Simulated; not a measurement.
# TeWSe (1T monolayer (Janus) type, one sheet): Wannier inputs, tried as typed

Which of these Wannier inputs for TeWSe (1T monolayer (Janus) type, one sheet) end well? Each is run as it stands.

Computed with an electronic-structure code (plane waves, PAW; the settings change from run to run, as each input shows, unless a step's input says otherwise).

1 further run of the same task is left out (it didn't finish).

## Step 1: The structure to begin with

Symmetry: P3m1, No. 156, trigonal system. Conventional cell: a = 3.412 Å, b = 3.412 Å, c = 30.936 Å, α = 90.00°, β = 90.00°, γ = 120.00°. W (site symmetry 3m) is surrounded by 3 Se at 2.54 Å and 3 Te at 2.75 Å. Se (site symmetry 3m) is surrounded by 3 W at 2.54 Å. Te (site symmetry 3m) is surrounded by 3 W at 2.75 Å.

Coordinates:

```cif
data_structure
_symmetry_space_group_name_H-M 'P 1'
_symmetry_Int_Tables_number 1
_cell_length_a 3.4124
_cell_length_b 3.4124
_cell_length_c 30.9364
_cell_angle_alpha 90.000
_cell_angle_beta 90.000
_cell_angle_gamma 120.000
_cell_volume 311.97
loop_
_atom_site_label
_atom_site_type_symbol
_atom_site_fract_x
_atom_site_fract_y
_atom_site_fract_z
_atom_site_occupancy
W1 W 0.00000 0.00000 0.29431 1
Se1 Se 0.33333 0.66667 0.34614 1
Te1 Te 0.66667 0.33333 0.23231 1
```

Cell and atoms come from an earlier r2SCAN relaxation. No spin polarisation is used; should the compound be magnetic, its bands and low-energy spectrum would differ. The cell holds one sheet and vacuum, and is periodic in the plane alone; ε, where given, is a mean over the whole height of the cell, so ε₂ and ε₁ − 1 scale inversely with that height and aren't the sheet's own values. No run includes spin-orbit coupling, which matters for Te, W.

## Step 2: Input 1

Input file input.yaml:

```yaml
crystal:
  lattice:
    - [3.4123641864, 0.0, 0.0]
    - [-1.7061820932, 2.9551940724, 0.0]
    - [0.0, 0.0, 30.9364110112]
  atoms:
    - { symbol: W, position: [0.0, 0.0, 0.29431262] }
    - { symbol: Se, position: [0.3333333333, 0.6666666667, 0.3461387117] }
    - { symbol: Te, position: [0.6666666667, 0.3333333333, 0.2323066618] }
  periodic: [true, true, false]
kpoints:
  mp_grid: { grid: [6, 6, 1] }
  band_path:
    path:
      - [0, 0, 0]
      - [0.5, 0, 0]
      - [0.3333333333333, 0.3333333333333, 0]
      - [0, 0, 0]
    npoints: 10
hamiltonian:
  xc: pbe
scf:
  occupations: { method: fermi_dirac, width: 0.02 }
  n_extra_bands: 6
output:
  forces: false
  stress: false
  eigenvalues: true
  wannier:
    kmesh: [6, 6, 1]
    projections: [{ species: Se, l: s, shell: 4 }, { species: Se, l: p, shell: 4 }]
    minimise: true
    write_hr: true
    conv_tol: 1.0e-08
    max_iter: 3000
```

The log of the run (excerpt; [...] marks lines left out):

```text
scf.n_extra_bands = 6 over 23 filled bands (N_el = 46.0): the run solves 29 bands
[...]
Pseudopotentials: kind: paw
Pseudopotential: W, paw, valence charge 14, recommended cutoff 420 eV (normal), W.paw
Pseudopotential: Se, paw, valence charge 16, recommended cutoff 420 eV (normal), Se.paw
Pseudopotential: Te, paw, valence charge 16, recommended cutoff 420 eV (normal), Te.paw
Functional definition: PBE
[...]
Crystal: 3 atoms, lattice volume = 311.969 Å³
Basis set: ecut = 420 eV, 6115 PW (Γ)
Bands: 29, of which v1, the nominal top of the filled ones, is band 23 counted from 1 (22 counted from 0)
Symmetry: 6 space group operations
Space group: P3m1 (ITA 156), of the structure as read, at distance tolerance 6.8e-5 Å
k-points: 7 of 36 (time reversal used)
[...]
SCF iter   1: F=—  HF=-22834.103962 eV  |F-HF|=—  |Δ(HF+E_count)|=         —  Δρ=1.67e-3  dr2=1.50e-2  ethr=1.77e-3  ⟨swp⟩=16.0  Hψ=1533  notcnv=0
[...]
SCF iter   7: F=-22834.106450 eV  HF=-22834.106450 eV  |F-HF|=3.34e-9  |Δ(HF+E_count)|=   7.92e-8  Δρ=1.95e-6  dr2=1.64e-8  ethr=2.17e-10  ⟨swp⟩=13.4  Hψ=936  notcnv=0
[...]
NSCF: frozen V_eff on 31 k-points, pencils in batches of 32, up to order 128
NSCF: frozen V_eff on 10 k-points, pencils in batches of 32, up to order 116
WARN: eigensolver did not converge (k=0): 3 band(s) unlocked after 20 sweeps at ethr=1.99e-12 eV (storage-precision floor; scheduled 1.00e-12 eV) (lowest unlocked band 25, counted from 0; max residual 4.91e-2 eV among the unlocked bands, 4.91e-2 eV over every band; other slots of this [...]
WARN: eigensolver did not converge in 10 slots of this pass, the one above among them; of largest residual over every band (k=6): 3 band(s) unlocked (lowest unlocked band 26, counted from 0; max residual 1.62e-1 eV among the unlocked bands, 1.62e-1 eV over every band); of lowest unlocked [...]
the Wannier pass solved 10 of the 36 points of its mesh, and has the states at the others by symmetry: states obtained by the crystal's operations at points that were solved too leave a residual of 1.66e-13 eV (read by the count's bands and the next), within 8.33e-6 eV
NSCF: frozen V_eff on 10 k-points, pencils in batches of 32, up to order 124
the Wannier pass solved 10 of the 36 points of its mesh, and has the states at the others by symmetry: states obtained by the crystal's operations at points that were solved too leave a residual of 9.28e-14 eV (read by the count's bands and the next), within 8.33e-6 eV
SCF converged after 7 iterations
Free energy (F): -22834.106450 eV
[...]
E sigma→0 (E₀):  -22834.105682 eV
Entropy (-TS):   -0.001537 eV (-0.512 meV/atom)
Fermi energy:    -3.998657 eV
[...]
--- Band table (eV; the first three rows and the last of 7) ---
[...]
  ° read free of the cell's end (the report's vacuum.weakly_bound_levels)
Wannier search: line search 1 of at most 3000: gauge-dependent spread (as the search counts it) 1.8258802 Å², largest recent change 3.4e-1 Å² and fall left 6.8e-2 Å² against conv_tol 1.0e-8 Å², 0 stops escaped
```

It took 20 s on 1 × NVIDIA H100 80GB HBM3 with 2 threads of AMD EPYC 7R13 (Zen 3), shared host; peak host memory 1.3 GiB.

The run ended, but the log doubts its result. The cause: the eigensolver left some bands unconverged. The analysis is set aside.

## Step 3: Input 2

Edit input.yaml of step 2 so:

```diff
@@ -29,3 +29,3 @@
   wannier:
-    kmesh: [6, 6, 1]
+    kmesh: [12, 12, 1]
     projections: [{ species: Se, l: s, shell: 4 }, { species: Se, l: p, shell: 4 }]
```

The log of the run (excerpt; [...] marks lines left out):

```text
scf.n_extra_bands = 6 over 23 filled bands (N_el = 46.0): the run solves 29 bands
[...]
[... 5 set-up lines as earlier in the session ...]
[...]
Crystal: 3 atoms, lattice volume = 311.969 Å³
Basis set: ecut = 420 eV, 6115 PW (Γ)
Bands: 29, of which v1, the nominal top of the filled ones, is band 23 counted from 1 (22 counted from 0)
[... 2 set-up lines as earlier in the session ...]
k-points: 7 of 36 (time reversal used)
[...]
SCF iter   1: F=—  HF=-22834.103962 eV  |F-HF|=—  |Δ(HF+E_count)|=         —  Δρ=1.67e-3  dr2=1.50e-2  ethr=1.77e-3  ⟨swp⟩=16.0  Hψ=1533  notcnv=0
[...]
SCF iter   7: F=-22834.106450 eV  HF=-22834.106450 eV  |F-HF|=3.34e-9  |Δ(HF+E_count)|=   7.92e-8  Δρ=1.95e-6  dr2=1.64e-8  ethr=2.17e-10  ⟨swp⟩=13.4  Hψ=936  notcnv=0
[...]
WARN: eigensolver did not converge (k=0): 3 band(s) unlocked after 20 sweeps at ethr=1.99e-12 eV (storage-precision floor; scheduled 1.00e-12 eV) (lowest unlocked band 25, counted from 0; max residual 4.91e-2 eV among the unlocked bands, 4.91e-2 eV over every band; other slots of this [...]
WARN: eigensolver did not converge in 21 slots of this pass, the one above among them; of largest residual over every band (k=13): 3 band(s) unlocked (lowest unlocked band 26, counted from 0; max residual 2.06e-1 eV among the unlocked bands, 2.06e-1 eV over every band); of lowest unlocked [...]
the Wannier pass solved 21 of the 144 points of its mesh, and has the states at the others by symmetry: states obtained by the crystal's operations at points that were solved too leave a residual of 2.18e-13 eV (read by the count's bands and the next), within 5.56e-6 eV
NSCF: frozen V_eff on 21 k-points, pencils in batches of 32, up to order 124
the Wannier pass solved 21 of the 144 points of its mesh, and has the states at the others by symmetry: states obtained by the crystal's operations at points that were solved too leave a residual of 9.43e-14 eV (read by the count's bands and the next), within 5.56e-6 eV
SCF converged after 7 iterations
Free energy (F): -22834.106450 eV
[...]
E sigma→0 (E₀):  -22834.105682 eV
Entropy (-TS):   -0.001537 eV (-0.512 meV/atom)
Fermi energy:    -3.998657 eV
[...]
--- Band table (eV; the first three rows and the last of 7) ---
[...]
  ° read free of the cell's end (the report's vacuum.weakly_bound_levels)
Wannier search: line search 1 of at most 3000: gauge-dependent spread (as the search counts it) 1.9513959 Å², largest recent change 5.1e-1 Å² and fall left 3.7e-2 Å² against conv_tol 1.0e-8 Å², 0 stops escaped
```

It took 25 s on 1 × NVIDIA H100 80GB HBM3 with 2 threads of AMD EPYC 7R13 (Zen 3), shared host; peak host memory 1.4 GiB.

The run ended, but the log doubts its result. The cause: the eigensolver left some bands unconverged. The analysis is set aside.

## Step 4: Input 3

Edit input.yaml of step 3 so:

```diff
@@ -29,4 +29,4 @@
   wannier:
-    kmesh: [12, 12, 1]
-    projections: [{ species: Se, l: s, shell: 4 }, { species: Se, l: p, shell: 4 }]
+    kmesh: [6, 6, 1]
+    projections: [{ species: Se, l: p, shell: 4 }]
     minimise: true
```

The log of the run (excerpt; [...] marks lines left out):

```text
scf.n_extra_bands = 6 over 23 filled bands (N_el = 46.0): the run solves 29 bands
[...]
[... 5 set-up lines as earlier in the session ...]
[...]
Crystal: 3 atoms, lattice volume = 311.969 Å³
Basis set: ecut = 420 eV, 6115 PW (Γ)
Bands: 29, of which v1, the nominal top of the filled ones, is band 23 counted from 1 (22 counted from 0)
[... 2 set-up lines as earlier in the session ...]
k-points: 7 of 36 (time reversal used)
[...]
SCF iter   1: F=—  HF=-22834.103962 eV  |F-HF|=—  |Δ(HF+E_count)|=         —  Δρ=1.67e-3  dr2=1.50e-2  ethr=1.77e-3  ⟨swp⟩=16.0  Hψ=1533  notcnv=0
[...]
SCF iter   7: F=-22834.106450 eV  HF=-22834.106450 eV  |F-HF|=3.34e-9  |Δ(HF+E_count)|=   7.92e-8  Δρ=1.95e-6  dr2=1.64e-8  ethr=2.17e-10  ⟨swp⟩=13.4  Hψ=936  notcnv=0
[...]
WARN: eigensolver did not converge (k=0): 3 band(s) unlocked after 20 sweeps at ethr=1.99e-12 eV (storage-precision floor; scheduled 1.00e-12 eV) (lowest unlocked band 25, counted from 0; max residual 4.91e-2 eV among the unlocked bands, 4.91e-2 eV over every band; other slots of this [...]
WARN: eigensolver did not converge in 10 slots of this pass, the one above among them; of largest residual over every band (k=6): 3 band(s) unlocked (lowest unlocked band 26, counted from 0; max residual 1.62e-1 eV among the unlocked bands, 1.62e-1 eV over every band); of lowest unlocked [...]
the Wannier pass solved 10 of the 36 points of its mesh, and has the states at the others by symmetry: states obtained by the crystal's operations at points that were solved too leave a residual of 1.66e-13 eV (read by the count's bands and the next), within 8.33e-6 eV
NSCF: frozen V_eff on 10 k-points, pencils in batches of 32, up to order 120
the Wannier pass solved 10 of the 36 points of its mesh, and has the states at the others by symmetry: states obtained by the crystal's operations at points that were solved too leave a residual of 9.70e-14 eV (read by the count's bands and the next), within 8.33e-6 eV
SCF converged after 7 iterations
Free energy (F): -22834.106450 eV
[...]
E sigma→0 (E₀):  -22834.105682 eV
Entropy (-TS):   -0.001537 eV (-0.512 meV/atom)
Fermi energy:    -3.998657 eV
[...]
--- Band table (eV; the first three rows and the last of 7) ---
[...]
  ° read free of the cell's end (the report's vacuum.weakly_bound_levels)
Wannier search: line search 1 of at most 3000: gauge-dependent spread (as the search counts it) 0.2613416 Å², largest recent change 1.7e-2 Å² and fall left 2.7e-5 Å² against conv_tol 1.0e-8 Å², 0 stops escaped
```

It took 20 s on 1 × NVIDIA H100 80GB HBM3 with 2 threads of AMD EPYC 7R13 (Zen 3), shared host; peak host memory 1.3 GiB.

The run ended, but the log doubts its result. The cause: the eigensolver left some bands unconverged. The analysis is set aside.

## Step 5: Input 4

Edit input.yaml of step 4 so:

```diff
@@ -30,3 +30,3 @@
     kmesh: [6, 6, 1]
-    projections: [{ species: Se, l: p, shell: 4 }]
+    projections: [{ species: W, l: d, shell: 5 }, { species: Se, l: p, shell: 4 }]
     minimise: true
@@ -35 +35,5 @@
     max_iter: 3000
+  write_density: true
+  write_potential: true
+  elf: true
+  volumetric_format: npy
```

The log of the run (excerpt; [...] marks lines left out):

```text
scf.n_extra_bands = 6 over 23 filled bands (N_el = 46.0): the run solves 29 bands
[...]
[... 5 set-up lines as earlier in the session ...]
[...]
Crystal: 3 atoms, lattice volume = 311.969 Å³
Basis set: ecut = 420 eV, 6115 PW (Γ)
Bands: 29, of which v1, the nominal top of the filled ones, is band 23 counted from 1 (22 counted from 0)
[... 2 set-up lines as earlier in the session ...]
k-points: 7 of 36 (time reversal used)
[...]
SCF iter   1: F=—  HF=-22834.103962 eV  |F-HF|=—  |Δ(HF+E_count)|=         —  Δρ=1.67e-3  dr2=1.50e-2  ethr=1.77e-3  ⟨swp⟩=16.0  Hψ=1533  notcnv=0
[...]
SCF iter   7: F=-22834.106450 eV  HF=-22834.106450 eV  |F-HF|=3.34e-9  |Δ(HF+E_count)|=   7.92e-8  Δρ=1.95e-6  dr2=1.64e-8  ethr=2.17e-10  ⟨swp⟩=13.4  Hψ=936  notcnv=0
[...]
NSCF: frozen V_eff on 31 k-points, pencils in batches of 32, up to order 128
NSCF: frozen V_eff on 10 k-points, pencils in batches of 32, up to order 116
[...]
WARN: eigensolver did not converge (k=0): 3 band(s) unlocked after 20 sweeps at ethr=1.99e-12 eV (storage-precision floor; scheduled 1.00e-12 eV) (lowest unlocked band 25, counted from 0; max residual 4.91e-2 eV among the unlocked bands, 4.91e-2 eV over every band; other slots of this [...]
WARN: eigensolver did not converge in 10 slots of this pass, the one above among them; of largest residual over every band (k=6): 3 band(s) unlocked (lowest unlocked band 26, counted from 0; max residual 1.62e-1 eV among the unlocked bands, 1.62e-1 eV over every band); of lowest unlocked [...]
the Wannier pass solved 10 of the 36 points of its mesh, and has the states at the others by symmetry: states obtained by the crystal's operations at points that were solved too leave a residual of 1.66e-13 eV (read by the count's bands and the next), within 8.33e-6 eV
NSCF: frozen V_eff on 10 k-points
the Wannier pass solved 10 of the 36 points of its mesh, and has the states at the others by symmetry: states obtained by the crystal's operations at points that were solved too leave a residual of 1.68e-13 eV (read by the count's bands and the next), within 8.33e-6 eV
WARN: The output density's exchange-correlation potential varies sharply where the density is thin. Do not read a vacuum level from v_tot or v_xc, or from such a field of the output density. On a cell that repeats whose density bears no net charge and no dipole along the vacuum's axis use [...]
SCF converged after 7 iterations
Free energy (F): -22834.106450 eV
[...]
E sigma→0 (E₀):  -22834.105682 eV
Entropy (-TS):   -0.001537 eV (-0.512 meV/atom)
Fermi energy:    -3.998657 eV
[...]
--- Band table (eV; the first three rows and the last of 7) ---
[...]
  ° read free of the cell's end (the report's vacuum.weakly_bound_levels)
Wannier search: line search 1 of at most 3000: gauge-dependent spread (as the search counts it) 2.5986652 Å², largest recent change 1.1e0 Å² and fall left 2.4e-3 Å² against conv_tol 1.0e-8 Å², 0 stops escaped
WARN: <dir> a band of the set crosses the run's gap, since the projections lie in filled bands at some points and in empty ones at others. For the bands on one side, type output.wannier.disentanglement.window
```

Wall time 12 s (1 × NVIDIA H100 80GB HBM3 with 2 threads of AMD EPYC 7R13 (Zen 3), shared host); peak host memory 1.4 GiB.

The run ended, but the log doubts its result. The cause: the eigensolver left some bands unconverged. The analysis is set aside.

## Step 6: Input 5

Edit input.yaml of step 5 so:

```diff
@@ -30,3 +30,3 @@
     kmesh: [6, 6, 1]
-    projections: [{ species: W, l: d, shell: 5 }, { species: Se, l: p, shell: 4 }]
+    projections: [{ species: W, l: d, shell: 5 }]
     minimise: true
```

The log of the run (excerpt; [...] marks lines left out):

```text
scf.n_extra_bands = 6 over 23 filled bands (N_el = 46.0): the run solves 29 bands
[...]
[... 5 set-up lines as earlier in the session ...]
[...]
Crystal: 3 atoms, lattice volume = 311.969 Å³
Basis set: ecut = 420 eV, 6115 PW (Γ)
Bands: 29, of which v1, the nominal top of the filled ones, is band 23 counted from 1 (22 counted from 0)
[... 2 set-up lines as earlier in the session ...]
k-points: 7 of 36 (time reversal used)
[...]
SCF iter   1: F=—  HF=-22834.103962 eV  |F-HF|=—  |Δ(HF+E_count)|=         —  Δρ=1.67e-3  dr2=1.50e-2  ethr=1.77e-3  ⟨swp⟩=16.0  Hψ=1533  notcnv=0
[...]
SCF iter   7: F=-22834.106450 eV  HF=-22834.106450 eV  |F-HF|=3.34e-9  |Δ(HF+E_count)|=   7.92e-8  Δρ=1.95e-6  dr2=1.64e-8  ethr=2.17e-10  ⟨swp⟩=13.4  Hψ=936  notcnv=0
[...]
NSCF: frozen V_eff on 31 k-points, pencils in batches of 32, up to order 128
NSCF: frozen V_eff on 10 k-points, pencils in batches of 32, up to order 116
[...]
WARN: eigensolver did not converge (k=0): 3 band(s) unlocked after 20 sweeps at ethr=1.99e-12 eV (storage-precision floor; scheduled 1.00e-12 eV) (lowest unlocked band 25, counted from 0; max residual 4.91e-2 eV among the unlocked bands, 4.91e-2 eV over every band; other slots of this [...]
WARN: eigensolver did not converge in 10 slots of this pass, the one above among them; of largest residual over every band (k=6): 3 band(s) unlocked (lowest unlocked band 26, counted from 0; max residual 1.62e-1 eV among the unlocked bands, 1.62e-1 eV over every band); of lowest unlocked [...]
the Wannier pass solved 10 of the 36 points of its mesh, and has the states at the others by symmetry: states obtained by the crystal's operations at points that were solved too leave a residual of 1.66e-13 eV (read by the count's bands and the next), within 8.33e-6 eV
NSCF: frozen V_eff on 10 k-points, pencils in batches of 32, up to order 128
the Wannier pass solved 10 of the 36 points of its mesh, and has the states at the others by symmetry: states obtained by the crystal's operations at points that were solved too leave a residual of 4.72e-13 eV (read by the count's bands and the next), within 8.33e-6 eV
WARN: The output density's exchange-correlation potential varies sharply where the density is thin. Do not read a vacuum level from v_tot or v_xc, or from such a field of the output density. On a cell that repeats whose density bears no net charge and no dipole along the vacuum's axis use [...]
SCF converged after 7 iterations
Free energy (F): -22834.106450 eV
[...]
E sigma→0 (E₀):  -22834.105682 eV
Entropy (-TS):   -0.001537 eV (-0.512 meV/atom)
Fermi energy:    -3.998657 eV
[...]
--- Band table (eV; the first three rows and the last of 7) ---
[...]
  ° read free of the cell's end (the report's vacuum.weakly_bound_levels)
Wannier search: line search 1 of at most 3000: gauge-dependent spread (as the search counts it) 0.8914660 Å², largest recent change 1.8e-1 Å² and fall left 2.3e-4 Å² against conv_tol 1.0e-8 Å², 0 stops escaped
WARN: <dir> a band of the set crosses the run's gap, since the projections lie in filled bands at some points and in empty ones at others. For the bands on one side, type output.wannier.disentanglement.window
```

Run time: 19 s. Hardware: 1 × NVIDIA H100 80GB HBM3 with 2 threads of AMD EPYC 7R13 (Zen 3), shared host; peak host memory 1.4 GiB.

The run ended, but the log doubts its result. The cause: the eigensolver left some bands unconverged. The analysis is set aside.

## Step 7: How the runs ended

| input | settings | ended | fault | time |
| --- | --- | --- | --- | --- |
| 1 | PBE, 4 functions, 6×6×1 | ended with warnings | the eigensolver left some bands unconverged | 20 s |
| 2 | PBE, 4 functions, 12×12×1 | ended with warnings | the eigensolver left some bands unconverged | 25 s |
| 3 | PBE, 3 functions, 6×6×1 | ended with warnings | the eigensolver left some bands unconverged | 20 s |
| 4 | PBE, 8 functions, 6×6×1 | ended with warnings | the eigensolver left some bands unconverged | 12 s |
| 5 | PBE, 5 functions, 6×6×1 | ended with warnings | the eigensolver left some bands unconverged | 19 s |

**Reading.** 5 ended with warnings. No run passed without a fault or warning, so no result is quoted.
